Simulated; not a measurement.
# Be3N: one candidate of a structure search

Aim: relax a trial structure of Be3N and see where it ends.

Computed with an electronic-structure code (DFT PBE, scalar-relativistic, plane waves, PAW, unless a step's input says otherwise).

### Step 1. The structure to begin with

Symmetry: Pmmm, No. 47, orthorhombic system. The conventional cell has a = 3.323 Å, b = 5.589 Å, c = 6.776 Å, α = 90.00°, β = 90.00°, γ = 90.00°. Around Be (site symmetry mm2) lie 2 N at 1.66 Å. Be (site symmetry mmm) is surrounded by 4 Be at 1.64 Å and 2 N at 1.73 Å. Around Be (site symmetry mmm) lie 2 N at 1.65 Å. Be (site symmetry m) is surrounded by 2 N at 1.64 Å and 2 Be at 1.64 to 1.73 Å. Be (site symmetry mmm) is surrounded by 2 N at 1.66 Å. N (site symmetry mm2) has 6 Be at 1.64 to 1.73 Å as nearest neighbours. N (site symmetry mmm) is surrounded by 6 Be at 1.64 to 1.66 Å.

Coordinates:

```cif
data_structure
_symmetry_space_group_name_H-M 'Pmmm'
_symmetry_Int_Tables_number 47
_cell_length_a 3.3232
_cell_length_b 5.5887
_cell_length_c 6.7764
_cell_angle_alpha 90.000
_cell_angle_beta 90.000
_cell_angle_gamma 90.000
_cell_volume 125.86
loop_
_atom_site_label
_atom_site_type_symbol
_atom_site_symmetry_multiplicity
_atom_site_Wyckoff_symbol
_atom_site_fract_x
_atom_site_fract_y
_atom_site_fract_z
_atom_site_occupancy
Be1 Be 2 s 0.50000 0.00000 0.25585 1
Be2 Be 1 a 0.00000 0.00000 0.00000 1
Be3 Be 1 c 0.00000 0.00000 0.50000 1
Be4 Be 4 u 0.00000 0.75000 0.12793 1
Be5 Be 1 f 0.50000 0.50000 0.00000 1
N1 N 2 q 0.00000 0.00000 0.25585 1
N2 N 1 e 0.00000 0.50000 0.00000 1
```

The cell is invented: 6-connected net, bridging atoms on its edges (Pmmm, No. 47). The dimensions are guesses.

### Step 2. A first look at the guess

File input.yaml:

```yaml
crystal:
  lattice:
    - [3.32323067, 0.0, 0.0]
    - [0.0, 5.58873372, 0.0]
    - [0.0, 0.0, 6.7764273]
  atoms:
    - { symbol: Be, position: [0.5, 0.0, 0.25585448] }
    - { symbol: Be, position: [0.0, 0.0, 0.0] }
    - { symbol: Be, position: [0.0, 0.0, 0.5] }
    - { symbol: Be, position: [0.0, 0.75, 0.12792724] }
    - { symbol: Be, position: [0.0, 0.25, 0.12792724] }
    - { symbol: Be, position: [0.5, 0.0, 0.74414552] }
    - { symbol: Be, position: [0.0, 0.75, 0.87207276] }
    - { symbol: Be, position: [0.0, 0.25, 0.87207276] }
    - { symbol: Be, position: [0.5, 0.5, 0.0] }
    - { symbol: "N", position: [0.0, 0.0, 0.25585448] }
    - { symbol: "N", position: [0.0, 0.0, 0.74414552] }
    - { symbol: "N", position: [0.0, 0.5, 0.0] }
basis:
  ecutwfc: 420
kpoints:
  mp_grid: { grid: [6, 4, 4] }
hamiltonian:
  xc: pbe
scf:
  occupations: { method: gaussian, width: 0.1 }
  lower_state_search: "off"
output:
  forces: true
  stress: true
  eigenvalues: true
```

Started as:

```sh
$ dft run input.yaml --threads 1 --pin off --max-ram 2560MiB --backend cpu --events-out ev --progress --plain --runs-dir out
```

What it wrote, shortened:

```text
[...]
SCF converged after 7 iterations
Free energy (F): -1980.287593 eV
[...]
E sigma→0 (E₀):  -1980.283054 eV
Entropy (-TS):   -0.009076 eV (-0.756 meV/atom)
Fermi energy:    5.519831 eV
[...]
--- Forces (eV/Å), atoms counted from 1 ---
  atom   1  Be     0.00000000     0.00000000     0.30307441
  atom   2  Be    -0.00000000     0.00000000     0.00000000
  atom   3  Be     0.00000000     0.00000000     0.00000000
  atom   4  Be    -0.00000000    -3.63111245     4.05994139
  atom   5  Be    -0.00000000     3.63111245     4.05994139
  atom   6  Be     0.00000000     0.00000000    -0.30307441
  atom   7  Be    -0.00000000    -3.63111245    -4.05994139
  atom   8  Be    -0.00000000     3.63111245    -4.05994139
[...]
--- Stress (GPa, compression-positive) ---
        1.779807       0.000000       0.000000
        0.000000      33.619165       0.000000
        0.000000       0.000000      21.637327
  P = ⅓ Tr σ = 19.0121 GPa (190.121 kbar)
--- Band table (eV; the first three rows and the last of 36) ---
[...]
```

Run time: 8.9 s. Hardware: 1 thread of Arm Neoverse V1, shared host; peak memory 0.39 GiB.

The probe gives pressure 19.0 GPa, largest force 5.45 eV/Å, gap on this mesh none (metal). A cheap, loose relaxation comes first.

### Step 3. Spin check on a coarse mesh

Edit input.yaml of step 2 so:

```diff
@@ -15,5 +15,5 @@
     - { symbol: Be, position: [0.5, 0.5, 0.0] }
-    - { symbol: "N", position: [0.0, 0.0, 0.25585448] }
-    - { symbol: "N", position: [0.0, 0.0, 0.74414552] }
-    - { symbol: "N", position: [0.0, 0.5, 0.0] }
+    - { symbol: "N", position: [0.0, 0.0, 0.25585448], spin: 1.0 }
+    - { symbol: "N", position: [0.0, 0.0, 0.74414552], spin: 1.0 }
+    - { symbol: "N", position: [0.0, 0.5, 0.0], spin: 1.0 }
 basis:
@@ -31 +31,4 @@
   eigenvalues: true
+  populations: true
+magnetization:
+  spin_polarized: true
```

Started as:

```sh
$ dft run input.yaml --threads 1 --pin off --max-ram 2560MiB --backend cpu --events-out ev --progress --plain --runs-dir out
```

What it wrote, shortened:

```text
[...]
SCF converged after 17 iterations
Magnetization: -0.0000 μB (16.5000 up, 16.5000 down)
Absolute magnetization: 0.0000 μB (∫|ρ↑−ρ↓|, with the PAW one-centre terms)
Spin contamination: 0.0000 ħ² per cell (⟨S²⟩ above its minimum at these occupations)
[...]
Free energy (F): -1980.287593 eV
[...]
E sigma→0 (E₀):  -1980.283055 eV
Entropy (-TS):   -0.009076 eV (-0.756 meV/atom)
Fermi energy:    5.519770 eV
[...]
  site symbol       q [e]    m [muB]
     0     Be      0.6770    -0.0000
     1     Be      0.9912    -0.0000
     2     Be      0.6842     0.0000
     3     Be      0.6399    -0.0000
     4     Be      0.6399    -0.0000
     5     Be      0.6770    -0.0000
     6     Be      0.6399    -0.0000
     7     Be      0.6399    -0.0000
     8     Be      0.7859    -0.0000
     9      N      6.8469    -0.0000
    10      N      6.8469    -0.0000
    11      N      6.8612    -0.0000
  spilling = 0.183936 (of n_electrons = 33.000000)
```

It took 36 s on 1 thread of Arm Neoverse V1, shared host; peak memory 0.48 GiB.

By site:

```
atom  Löwdin electrons
 Be1              0.68
 Be2              0.99
 Be3              0.68
 Be4              0.64
 Be5              0.64
 Be6              0.68
 Be7              0.64
 Be8              0.64
 Be9              0.79
 N10              6.85
 N11              6.85
 N12              6.86
```

The Löwdin counts miss 6.07 of the 33 electrons, which the atomic orbitals do not span, so they are no charges.

The same cell is solved with trial moments on N. The largest site moment that stays is 0.00 μB and the cell's total 0.00 μB. The workflow keeps spin only above 0.25 μB on a site, so the next run goes without spin.

(Part 1 of 3 ends here.)
